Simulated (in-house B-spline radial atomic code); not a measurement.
**Cn⁷¹⁺: symmetry-violating constants of one valence electron**

Aim: for Cn⁷¹⁺, one electron outside the core [Kr] 4d3/2^4, the dipole amplitudes that the weak charge of the nucleus induces, the enhancement of an electron EDM and the field-shift constants, at three levels.

The numbers are computed with an in-house B-spline radial atomic code, version 1 (Dirac-Hartree-Fock, RPA and Brueckner orbitals, sums over states, B-spline basis), except any that are marked as measured or tabulated.

## 1. The atom as given

- element: copernicium (Z = 112)
- charge: +71
- closed core: [Kr] 4d3/2^4
- nucleus: mass number 285, rms radius 6.072 fm
- note: closed in jj coupling only; configuration taken from the isoelectronic series

## 2. The run and its levels

Settings:

```ini
basis_form = 2
Z = 112
core_configuration = [Kr] 4d-4
rms_radius = 6.071585889341805
mass_number = 285
speed_of_light = 137.035999084
box_radius = 0.972
lmax = 6
intervals = 52
virtual_cutoff = 25088.0
```

Command:

```sh
python run_mb.py task.json out
```

task.json holds these settings.

Main fields of the result record, rounded:

```text
{
  "status": "converged",
  "levels_used [hartree]": {
    "5s1/2": [-146.5536, -146.6322],
    "6s1/2": [-94.69527, -94.72834],
    "7s1/2": [-55.02505, -55.05552],
    "5p1/2": [-142.5305, -142.6117],
    "6p1/2": [-92.44528, -92.47978],
    "7p1/2": [-53.52894, -53.56121],
    "5p3/2": [-127.7648, -127.8223],
    "6p3/2": [-83.48927, -83.51916],
    "7p3/2": [-42.90543, -42.93734],
    "5d3/2": [-121.8998, -121.9593],
    "6d3/2": [-80.19204, -80.22428],
    "7d3/2": [-41.22492, -41.25994],
    "4d5/2": [-195.8414, -195.9739],
    "5d5/2": [-118.9732, -119.0434],
    "6d5/2": [-78.27492, -78.31373]
  },
  "lowest_core_excitation [hartree]": 5.98195
}
```

Wall time 22 s (1 thread of Arm Neoverse V1, shared host); peak memory 0.21 GiB.

States that the finite box pushes up (7d3/2, 7p1/2, 7p3/2, 7s1/2) are left out of the tables; the next lower states can be squeezed a little too.

Valence levels (eV):

```tsv
state	DHF	Brueckner	shift
5s1/2	-3987.93	-3990.07	-2.14
6s1/2	-2576.79	-2577.69	-0.900
5p1/2	-3878.45	-3880.66	-2.21
6p1/2	-2515.56	-2516.50	-0.939
5p3/2	-3476.66	-3478.22	-1.56
6p3/2	-2271.86	-2272.67	-0.813
5d3/2	-3317.06	-3318.68	-1.62
6d3/2	-2182.14	-2183.01	-0.877
4d5/2	-5329.12	-5332.72	-3.61
```

## 3. Weak-charge mixing

In the record:

```text
{
  "pnc": [
    ["6s1/2", "5s1/2", 0.15688, 0.14445, 0.1444],
    ["5d3/2", "5s1/2", 1.3487, 1.2357, 1.2384],
    ["6p1/2", "5p1/2", 0.14602, 0.13485, 0.13534],
    ["5p3/2", "5p1/2", 1.4542, 1.3437, 1.3464],
    ["7s1/2", "5s1/2", 0.17258, 0.16544, 0.16562]
  ]
}
```

Size of E1 per unit weak charge (10⁻¹¹ e bohr):

```tsv
pair of states	DHF	RPA	Brueckner + RPA
6s1/2 – 5s1/2	0.1569	0.1444	0.1444
5d3/2 – 5s1/2	1.349	1.236	1.238
6p1/2 – 5p1/2	0.1460	0.1348	0.1353
5p3/2 – 5p1/2	1.454	1.344	1.346
```

## 4. T-violating constants

In the record:

```text
{
  "edm": [
    ["5s1/2", 1937.0, 1766.5, 1770.3, -17.288, -15.772, -15.806],
    ["6s1/2", 2960.8, 2897.0, 2901.3, -26.449, -25.885, -25.923],
    ["5p1/2", -1995.4, -1829.0, -1832.8, 17.809, 16.332, 16.365],
    ["6p1/2", -3006.7, -2946.1, -2950.5, 26.86, 26.325, 26.364]
  ]
}
```

Enhancement factor of the electron EDM:

```tsv
state	DHF	RPA	Brueckner + RPA
5s1/2	1937	1766	1770
6s1/2	2961	2897	2901
5p1/2	-1995	-1829	-1833
6p1/2	-3007	-2946	-2950
```

## 5. Response to the nuclear radius

The record's fields for this part:

```text
{
  "field_shift [state, GHz/fm^2 (three levels)]": [
    ["5s1/2", 47365.0, 46471.0, 46558.0],
    ["6s1/2", 26887.0, 26306.0, 26333.0],
    ["5p1/2", 11699.0, 9430.3, 9451.1],
    ["6p1/2", 6755.7, 5451.4, 5457.8],
    ["5p3/2", 0.1192, -1467.4, -1470.4],
    ["6p3/2", 0.079143, -940.77, -941.81],
    ["5d3/2", 0.0026093, -1375.0, -1378.0],
    ["6d3/2", 0.0018475, -901.59, -902.47],
    ["4d5/2", -2.1339e-07, -3204.9, -3211.2],
    ["5d5/2", -1.503e-07, -1234.9, -1236.7]
  ]
}
```

Field-shift constants (GHz/fm²):

```tsv
state	DHF	RPA	Brueckner + RPA
5s1/2	47365	46471	46558
6s1/2	26887	26306	26333
5p1/2	11699	9430	9451
6p1/2	6756	5451	5458
5p3/2	0.1192	-1467	-1470
6p3/2	0.07914	-940.8	-941.8
5d3/2	0.002609	-1375	-1378
6d3/2	0.001847	-901.6	-902.5
```

## 6. Summary of results

```
                               quantity                  value
E1 (6s1/2 – 5s1/2) per unit weak charge  0.1444 × 10⁻¹¹ e bohr
                 EDM enhancement, 5s1/2                   1770
 atomic EDM per C_SP and nucleon, 5s1/2    -15.81 × 10⁻²⁰ e cm
                     field shift, 5s1/2          46558 GHz/fm²
```

**Reading.** The 6s1/2 – 5s1/2 amplitude changes by -7.9 % from DHF to RPA and by -0.035 % more on Brueckner orbitals. The EDM enhancement of 5s1/2 is 1770, so in that state the EDM exceeds the electron's own. It is not the lowest valence state computed (4d5/2). These effects come from s and p1/2 electrons at the nucleus and grow steeply with Z. 5p3/2 has no density at the nucleus, so its DHF field shift is near zero; the RPA value, -1467 GHz/fm², comes from the core's response and has the opposite sign to that of the s states. Breit, QED, the neutron skin and higher orders are left out.
